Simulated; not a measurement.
# Mg started in the widest void in zincblende SnC, 65 atoms, charge +2

Wanted: path and barrier of the jump (PBEsol and HSE06).

All numbers are computed with an electronic-structure code (PAW, plane waves).

**1. The system as built**

65 atoms (32 Sn, 32 C, 1 Mg); a = 10.068 Å, b = 10.068 Å, c = 10.068 Å, α = 90.00°, β = 90.00°, γ = 90.00°. All atoms were shaken off their sites by about 0.02 Å along each axis; atoms next to an added one may be pushed further to make room. Defect site 1: (0.500, 0.500, 0.750).

Steps to follow: (2) PBEsol relaxation at the single k point (¼, ¼, ¼), on 1 × NVIDIA GB200 with 8 threads of Arm Neoverse-V2; (3) HSE06 single point at the single k point (¼, ¼, ¼), on 1 × NVIDIA GB200 with 8 threads of Arm Neoverse-V2; (4) PBEsol band at the single k point (¼, ¼, ¼), on 1 × NVIDIA GB200 with 8 threads of Arm Neoverse-V2; (5) HSE06 single point at the single k point (¼, ¼, ¼), on 1 × NVIDIA GB200 with 8 threads of Arm Neoverse-V2.

**2. Relaxing the atoms with PBEsol**

in.yaml

```yaml
crystal:
  lattice:
    - [10.067962, 0.000000, 0.000000]
    - [0.000000, 10.067962, 0.000000]
    - [0.000000, 0.000000, 10.067962]
  atoms:
    - { symbol: Sn, position: [0.997936, 0.001732, 0.002837] }
    - { symbol: Sn, position: [0.001832, 0.001728, 0.499110] }
    - { symbol: Sn, position: [0.997940, 0.502057, 0.998998] }
    - { symbol: Sn, position: [0.998236, 0.501088, 0.498726] }
    - { symbol: Sn, position: [0.499903, 0.999951, 0.998269] }
    - { symbol: Sn, position: [0.504150, 0.001547, 0.500184] }
    - { symbol: Sn, position: [0.501945, 0.498644, 0.999343] }
    - { symbol: Sn, position: [0.499460, 0.501236, 0.502286] }
    - { symbol: Sn, position: [0.246833, 0.250903, 0.995687] }
    - { symbol: Sn, position: [0.249201, 0.246843, 0.500820] }
    - { symbol: Sn, position: [0.251683, 0.752388, 0.998665] }
    - { symbol: Sn, position: [0.248047, 0.751200, 0.497566] }
    - { symbol: Sn, position: [0.750226, 0.248441, 0.001073] }
    - { symbol: Sn, position: [0.750493, 0.253409, 0.500523] }
    - { symbol: Sn, position: [0.749665, 0.749393, 0.002391] }
    - { symbol: Sn, position: [0.749900, 0.750665, 0.501778] }
    - { symbol: Sn, position: [0.247048, 0.000982, 0.251379] }
    - { symbol: Sn, position: [0.247027, 0.001510, 0.750884] }
    - { symbol: Sn, position: [0.249970, 0.501424, 0.250413] }
    - { symbol: Sn, position: [0.253354, 0.501857, 0.749071] }
    - { symbol: Sn, position: [0.752674, 0.999451, 0.247803] }
    - { symbol: Sn, position: [0.749279, 0.002758, 0.747344] }
    - { symbol: Sn, position: [0.748958, 0.499545, 0.247719] }
    - { symbol: Sn, position: [0.751324, 0.498640, 0.751460] }
    - { symbol: Sn, position: [0.000534, 0.250196, 0.250933] }
    - { symbol: Sn, position: [0.997480, 0.245581, 0.751244] }
    - { symbol: Sn, position: [0.999433, 0.749415, 0.250768] }
    - { symbol: Sn, position: [0.002207, 0.749977, 0.747955] }
    - { symbol: Sn, position: [0.492569, 0.250050, 0.249544] }
    - { symbol: Sn, position: [0.502477, 0.251594, 0.746831] }
    - { symbol: Sn, position: [0.498517, 0.746532, 0.249796] }
    - { symbol: Sn, position: [0.498429, 0.753587, 0.749195] }
    - { symbol: C, position: [0.122626, 0.124918, 0.122990] }
    - { symbol: C, position: [0.124021, 0.126355, 0.627008] }
    - { symbol: C, position: [0.123385, 0.623425, 0.123698] }
    - { symbol: C, position: [0.125512, 0.626758, 0.625038] }
    - { symbol: C, position: [0.626958, 0.123330, 0.126555] }
    - { symbol: C, position: [0.625801, 0.123924, 0.625468] }
    - { symbol: C, position: [0.627226, 0.623109, 0.124552] }
    - { symbol: C, position: [0.628203, 0.625215, 0.623553] }
    - { symbol: C, position: [0.374520, 0.373147, 0.124218] }
    - { symbol: C, position: [0.373903, 0.376789, 0.623339] }
    - { symbol: C, position: [0.374748, 0.876489, 0.124036] }
    - { symbol: C, position: [0.374881, 0.873547, 0.624237] }
    - { symbol: C, position: [0.873257, 0.371445, 0.121995] }
    - { symbol: C, position: [0.877728, 0.373964, 0.620435] }
    - { symbol: C, position: [0.876687, 0.876853, 0.124307] }
    - { symbol: C, position: [0.875572, 0.878058, 0.625705] }
    - { symbol: C, position: [0.374319, 0.126699, 0.379008] }
    - { symbol: C, position: [0.373651, 0.123745, 0.875498] }
    - { symbol: C, position: [0.374653, 0.624879, 0.373915] }
    - { symbol: C, position: [0.375547, 0.625622, 0.876176] }
    - { symbol: C, position: [0.875647, 0.127312, 0.374544] }
    - { symbol: C, position: [0.871839, 0.129470, 0.871817] }
    - { symbol: C, position: [0.874612, 0.625883, 0.371167] }
    - { symbol: C, position: [0.874595, 0.625766, 0.872980] }
    - { symbol: C, position: [0.128120, 0.378598, 0.375966] }
    - { symbol: C, position: [0.123361, 0.373064, 0.873094] }
    - { symbol: C, position: [0.125218, 0.873760, 0.375628] }
    - { symbol: C, position: [0.126736, 0.873005, 0.876786] }
    - { symbol: C, position: [0.625224, 0.374149, 0.373489] }
    - { symbol: C, position: [0.625543, 0.374068, 0.873213] }
    - { symbol: C, position: [0.627071, 0.873643, 0.377410] }
    - { symbol: C, position: [0.626060, 0.874933, 0.875253] }
    - { symbol: Mg, position: [0.502078, 0.500350, 0.748708] }
  symmetry: { detect: false }
kpoints:
  mp_grid: { grid: [1, 1, 1], shift: [0.25, 0.25, 0.25] }
hamiltonian:
  xc: pbesol
total_charge: 2
scf:
  occupations: { method: fermi_dirac, width: 0.01 }
relax:
  f_tol: 0.03
  max_steps: 80
  escape_saddle: false
  adjacent_minimum: "off"
output:
  forces: true
  eigenvalues: true
  populations: true
  charged_corrections: { epsilon: 9 }
```

Launch:

```console
$ dft run in.yaml --threads 8 --pin off --max-ram 118750MiB --runs-dir r --events-out ev --progress --plain --backend cuda --devices 0, --max-vram 170GiB
```

From the report of the run (the log itself wasn't saved):

```
                           item             value
                    plane waves             20005
                       k points                 1
                          bands               357
                      electrons               584
SCF iterations of the last step                 6
               free energy (eV)      -200170.9697
        E at zero smearing (eV)      -200170.9697
              Fermi energy (eV)            11.857
           largest force (eV/Å)  0.035 on atom 62
             monopole term (eV)             0.902
```

It took 4.6 s on 1 × NVIDIA GB200 with 8 threads of Arm Neoverse-V2, shared host; peak host memory 1.9 GiB.

The walk:

```
accepted step  energy change (eV)  largest force component (eV/Å)  SCF cycles
            1               0.000                           4.656           6
            2              -2.507                           0.427           6
            3              -2.600                           0.123           6
            4              -2.606                           0.062           6
            5              -2.607                           0.026           6
```

Largest shifts, less the median shift:

```
atom  shift (Å)      dx      dy      dz
Sn20      0.207  -0.207  -0.012   0.004
 Sn8      0.199   0.004  -0.009  -0.199
Sn30      0.185  -0.025  -0.181   0.025
 Sn7      0.181  -0.016   0.026   0.179
Sn24      0.164   0.162   0.022  -0.015
Sn32      0.148   0.018   0.147   0.009
Sn29      0.075   0.072  -0.024   0.000
Sn31      0.073   0.013   0.072   0.001
```

Neighbours of the placed atom Mg65, before and after:

```
atom  before (Å)  after (Å)  own shift (Å)
 C40       2.186      2.136          0.070
 C62       2.176      2.140          0.045
 C52       2.205      2.141          0.049
 C42       2.192      2.152          0.044
Sn32       2.550      2.689          0.144
 Sn7       2.523      2.690          0.180
Sn24       2.510      2.690          0.164
Sn20       2.504      2.692          0.207
```

Spacing of the frontier levels at the single k point (¼, ¼, ¼): 1.99 eV (10.859 to 12.852 eV). This point lies off Γ, so the spacing can exceed the gap by much.

**3. HSE06 single point**

in.yaml

```yaml
crystal:
  lattice:
    - [10.067962, 0.000000, 0.000000]
    - [0.000000, 10.067962, 0.000000]
    - [0.000000, 0.000000, 10.067962]
  atoms:
    - { symbol: Sn, position: [0.000085, 0.000437, 0.000420] }
    - { symbol: Sn, position: [0.999864, 0.000078, 0.498661] }
    - { symbol: Sn, position: [0.000188, 0.500289, 0.002562] }
    - { symbol: Sn, position: [0.999949, 0.499980, 0.496588] }
    - { symbol: Sn, position: [0.499945, 0.000524, 0.002566] }
    - { symbol: Sn, position: [0.499726, 0.000158, 0.496593] }
    - { symbol: Sn, position: [0.500382, 0.500765, 0.016994] }
    - { symbol: Sn, position: [0.499897, 0.499944, 0.482418] }
    - { symbol: Sn, position: [0.249500, 0.249787, 0.999906] }
    - { symbol: Sn, position: [0.249765, 0.250041, 0.499352] }
    - { symbol: Sn, position: [0.249960, 0.750410, 0.999726] }
    - { symbol: Sn, position: [0.249400, 0.750681, 0.499016] }
    - { symbol: Sn, position: [0.750049, 0.250316, 0.999645] }
    - { symbol: Sn, position: [0.750538, 0.249538, 0.498870] }
    - { symbol: Sn, position: [0.750945, 0.751224, 0.000550] }
    - { symbol: Sn, position: [0.749970, 0.750240, 0.499713] }
    - { symbol: Sn, position: [0.249022, 0.000201, 0.249478] }
    - { symbol: Sn, position: [0.247018, 0.000272, 0.749360] }
    - { symbol: Sn, position: [0.247020, 0.500055, 0.249512] }
    - { symbol: Sn, position: [0.232894, 0.500247, 0.749393] }
    - { symbol: Sn, position: [0.750782, 0.000312, 0.249698] }
    - { symbol: Sn, position: [0.752986, 0.000408, 0.749586] }
    - { symbol: Sn, position: [0.752987, 0.500217, 0.249753] }
    - { symbol: Sn, position: [0.767454, 0.500445, 0.749860] }
    - { symbol: Sn, position: [0.999918, 0.249320, 0.249405] }
    - { symbol: Sn, position: [0.999995, 0.247278, 0.749317] }
    - { symbol: Sn, position: [0.000031, 0.751079, 0.249769] }
    - { symbol: Sn, position: [0.000137, 0.753256, 0.749627] }
    - { symbol: Sn, position: [0.499753, 0.247281, 0.249455] }
    - { symbol: Sn, position: [0.500031, 0.233180, 0.749223] }
    - { symbol: Sn, position: [0.499921, 0.753260, 0.249819] }
    - { symbol: Sn, position: [0.500243, 0.767737, 0.750039] }
    - { symbol: C, position: [0.125067, 0.125338, 0.124428] }
    - { symbol: C, position: [0.124992, 0.125246, 0.623985] }
    - { symbol: C, position: [0.125221, 0.625690, 0.124436] }
    - { symbol: C, position: [0.121086, 0.627418, 0.622079] }
    - { symbol: C, position: [0.625404, 0.125543, 0.124365] }
    - { symbol: C, position: [0.627215, 0.121362, 0.621927] }
    - { symbol: C, position: [0.627738, 0.628094, 0.128528] }
    - { symbol: C, position: [0.622388, 0.622871, 0.626660] }
    - { symbol: C, position: [0.372652, 0.373006, 0.128058] }
    - { symbol: C, position: [0.376725, 0.377211, 0.626675] }
    - { symbol: C, position: [0.374647, 0.875087, 0.124374] }
    - { symbol: C, position: [0.372528, 0.878765, 0.622253] }
    - { symbol: C, position: [0.874765, 0.374936, 0.124292] }
    - { symbol: C, position: [0.878493, 0.372719, 0.622095] }
    - { symbol: C, position: [0.875271, 0.875542, 0.124862] }
    - { symbol: C, position: [0.874697, 0.874941, 0.624263] }
    - { symbol: C, position: [0.374441, 0.125301, 0.374590] }
    - { symbol: C, position: [0.372538, 0.121516, 0.876596] }
    - { symbol: C, position: [0.372413, 0.627355, 0.370808] }
    - { symbol: C, position: [0.376738, 0.622873, 0.872375] }
    - { symbol: C, position: [0.874993, 0.125183, 0.374503] }
    - { symbol: C, position: [0.874761, 0.125605, 0.874954] }
    - { symbol: C, position: [0.874694, 0.625626, 0.374956] }
    - { symbol: C, position: [0.878808, 0.628016, 0.877374] }
    - { symbol: C, position: [0.125029, 0.374699, 0.374550] }
    - { symbol: C, position: [0.121151, 0.372844, 0.876632] }
    - { symbol: C, position: [0.125000, 0.875177, 0.374598] }
    - { symbol: C, position: [0.125247, 0.875117, 0.874987] }
    - { symbol: C, position: [0.627197, 0.372568, 0.370727] }
    - { symbol: C, position: [0.622396, 0.377200, 0.872376] }
    - { symbol: C, position: [0.625375, 0.874976, 0.374930] }
    - { symbol: C, position: [0.627714, 0.879170, 0.877439] }
    - { symbol: Mg, position: [0.500290, 0.500638, 0.749830] }
  symmetry: { detect: false }
kpoints:
  mp_grid: { grid: [1, 1, 1], shift: [0.25, 0.25, 0.25] }
hamiltonian:
  xc: hse06
total_charge: 2
scf:
  occupations: { method: fermi_dirac, width: 0.01 }
output:
  forces: true
  eigenvalues: true
  populations: true
  charged_corrections: { epsilon: 9 }
  eigenstates: { kpoints: [[0.25, 0.25, 0.25]], e_range: [-6.0, 6.0], localisation: true }
```

Launch:

```console
$ dft run in.yaml --threads 8 --pin off --max-ram 118750MiB --runs-dir r --events-out ev --progress --plain --backend cuda --devices 0, --max-vram 170GiB
```

From the report of the run (the log itself wasn't saved):

```
                   item             value
            plane waves             20005
               k points                 1
                  bands               357
              electrons               584
         SCF iterations                20
   outer exchange loops                 2
       free energy (eV)      -202832.1589
E at zero smearing (eV)      -202832.1589
      Fermi energy (eV)            11.894
   largest force (eV/Å)  0.084 on atom 52
     monopole term (eV)             0.902
```

Run time: 18 s. Hardware: 1 × NVIDIA GB200 with 8 threads of Arm Neoverse-V2, shared host; peak host memory 3.7 GiB.

Spacing of the frontier levels at the single k point (¼, ¼, ¼): 2.83 eV (10.475 to 13.308 eV). This point lies off Γ, so the spacing can exceed the gap by much.

The states next to the gap (eigenstates.tsv), from the top filled level:

```
level (eV)  spin  filling  atoms sharing it  main element  its share  largest atom
     -0.55  both     2.00              40.1             C       0.79             –
     -0.51  both     2.00              40.7             C       0.80             –
      0.00  both     2.00              44.5             C       0.82             –
      0.00  both     2.00              44.5             C       0.82             –
      2.83  both     0.00              57.4            Sn       0.58             –
      2.85  both     0.00              58.9            Sn       0.58             –
      2.86  both     0.00              59.0            Sn       0.58             –
      2.92  both     0.00              61.8             C       0.58             –
```

The largest force by HSE06 is only 0.08 eV/Å (on C52), so the positions lie close to this level's own in this cell.

**4. Nudged elastic band for the jump**

in.yaml: that of step 3 with these lines changed.

```diff
@@ -75,3 +75,3 @@
 hamiltonian:
-  xc: hse06
+  xc: pbesol
 total_charge: 2
@@ -79,7 +79,72 @@
   occupations: { method: fermi_dirac, width: 0.01 }
-output:
-  forces: true
-  eigenvalues: true
-  populations: true
-  charged_corrections: { epsilon: 9 }
-  eigenstates: { kpoints: [[0.25, 0.25, 0.25]], e_range: [-6.0, 6.0], localisation: true }
+neb:
+  images: 5
+  f_tol: 0.06
+  max_iterations: 90
+  relax_end_points: true
+  final_atoms:
+    - { symbol: Sn, position: [0.000085, 0.000437, 0.000420] }
+    - { symbol: Sn, position: [0.999864, 0.000078, 0.498661] }
+    - { symbol: Sn, position: [0.000188, 0.500289, 0.002562] }
+    - { symbol: Sn, position: [0.999949, 0.499980, 0.496588] }
+    - { symbol: Sn, position: [0.499945, 0.000524, 0.002566] }
+    - { symbol: Sn, position: [0.499726, 0.000158, 0.496593] }
+    - { symbol: Sn, position: [0.500382, 0.500765, 0.016994] }
+    - { symbol: Sn, position: [0.499897, 0.499944, 0.482418] }
+    - { symbol: Sn, position: [0.249500, 0.249787, 0.999906] }
+    - { symbol: Sn, position: [0.249765, 0.250041, 0.499352] }
+    - { symbol: Sn, position: [0.249960, 0.750410, 0.999726] }
+    - { symbol: Sn, position: [0.249400, 0.750681, 0.499016] }
+    - { symbol: Sn, position: [0.750049, 0.250316, 0.999645] }
+    - { symbol: Sn, position: [0.750538, 0.249538, 0.498870] }
+    - { symbol: Sn, position: [0.750945, 0.751224, 0.000550] }
+    - { symbol: Sn, position: [0.749970, 0.750240, 0.499713] }
+    - { symbol: Sn, position: [0.249022, 0.000201, 0.249478] }
+    - { symbol: Sn, position: [0.247018, 0.000272, 0.749360] }
+    - { symbol: Sn, position: [0.247020, 0.500055, 0.249512] }
+    - { symbol: Sn, position: [0.232894, 0.500247, 0.749393] }
+    - { symbol: Sn, position: [0.750782, 0.000312, 0.249698] }
+    - { symbol: Sn, position: [0.752986, 0.000408, 0.749586] }
+    - { symbol: Sn, position: [0.752987, 0.500217, 0.249753] }
+    - { symbol: Sn, position: [0.767454, 0.500445, 0.749860] }
+    - { symbol: Sn, position: [0.999918, 0.249320, 0.249405] }
+    - { symbol: Sn, position: [0.999995, 0.247278, 0.749317] }
+    - { symbol: Sn, position: [0.000031, 0.751079, 0.249769] }
+    - { symbol: Sn, position: [0.000137, 0.753256, 0.749627] }
+    - { symbol: Sn, position: [0.499753, 0.247281, 0.249455] }
+    - { symbol: Sn, position: [0.500031, 0.233180, 0.749223] }
+    - { symbol: Sn, position: [0.499921, 0.753260, 0.249819] }
+    - { symbol: Sn, position: [0.500243, 0.767737, 0.750039] }
+    - { symbol: C, position: [0.125067, 0.125338, 0.124428] }
+    - { symbol: C, position: [0.124992, 0.125246, 0.623985] }
+    - { symbol: C, position: [0.125221, 0.625690, 0.124436] }
+    - { symbol: C, position: [0.121086, 0.627418, 0.622079] }
+    - { symbol: C, position: [0.625404, 0.125543, 0.124365] }
+    - { symbol: C, position: [0.627215, 0.121362, 0.621927] }
+    - { symbol: C, position: [0.627738, 0.628094, 0.128528] }
+    - { symbol: C, position: [0.622388, 0.622871, 0.626660] }
+    - { symbol: C, position: [0.372652, 0.373006, 0.128058] }
+    - { symbol: C, position: [0.376725, 0.377211, 0.626675] }
+    - { symbol: C, position: [0.374647, 0.875087, 0.124374] }
+    - { symbol: C, position: [0.372528, 0.878765, 0.622253] }
+    - { symbol: C, position: [0.874765, 0.374936, 0.124292] }
+    - { symbol: C, position: [0.878493, 0.372719, 0.622095] }
+    - { symbol: C, position: [0.875271, 0.875542, 0.124862] }
+    - { symbol: C, position: [0.874697, 0.874941, 0.624263] }
+    - { symbol: C, position: [0.374441, 0.125301, 0.374590] }
+    - { symbol: C, position: [0.372538, 0.121516, 0.876596] }
+    - { symbol: C, position: [0.372413, 0.627355, 0.370808] }
+    - { symbol: C, position: [0.376738, 0.622873, 0.872375] }
+    - { symbol: C, position: [0.874993, 0.125183, 0.374503] }
+    - { symbol: C, position: [0.874761, 0.125605, 0.874954] }
+    - { symbol: C, position: [0.874694, 0.625626, 0.374956] }
+    - { symbol: C, position: [0.878808, 0.628016, 0.877374] }
+    - { symbol: C, position: [0.125029, 0.374699, 0.374550] }
+    - { symbol: C, position: [0.121151, 0.372844, 0.876632] }
+    - { symbol: C, position: [0.125000, 0.875177, 0.374598] }
+    - { symbol: C, position: [0.125247, 0.875117, 0.874987] }
+    - { symbol: C, position: [0.627197, 0.372568, 0.370727] }
+    - { symbol: C, position: [0.622396, 0.377200, 0.872376] }
+    - { symbol: C, position: [0.625375, 0.874976, 0.374930] }
+    - { symbol: C, position: [0.627714, 0.879170, 0.877439] }
+    - { symbol: Mg, position: [0.625290, 0.625638, 0.874830] }
```

Launch:

```console
$ dft run in.yaml --threads 8 --pin off --max-ram 118750MiB --runs-dir r --events-out ev --progress --plain --backend cuda --devices 0, --max-vram 170GiB
```

The log of this run was not kept. Its report gave:

```
                           item            value
                    plane waves            20005
                       k points                1
                          bands              357
                      electrons              584
SCF iterations of the last step                6
               free energy (eV)     -200168.7433
        E at zero smearing (eV)     -200168.7433
              Fermi energy (eV)           11.829
           largest force (eV/Å)  0.042 on atom 7
```

It took 21 s on 1 × NVIDIA GB200 with 8 threads of Arm Neoverse-V2, shared host; peak host memory 2.6 GiB.

Images of the final band:

```
image  path (Å)  energy (eV)  Mg65: x      y  z (Å)
    0      0.00        0.000    5.038  5.040  7.549
    1      0.44        0.348    5.211  5.214  7.724
    2      0.88        1.224    5.438  5.440  7.950
    3      1.32        1.981    5.679  5.682  8.192
    4      1.75        2.227    5.920  5.923  8.433
    5      2.18        2.105    6.134  6.137  8.647
    6      2.61        2.004    6.311  6.314  8.824
```

At the highest image the nearest atoms to Mg65 are C62 at 2.16 Å, C40 at 2.16 Å, C52 at 2.16 Å, Sn24 at 2.42 Å, Sn32 at 2.42 Å.

The barrier read from these images is 2.23 eV, at the single k point (¼, ¼, ¼) in a cell of 65 atoms.

(Continued in part 2 of 2.)
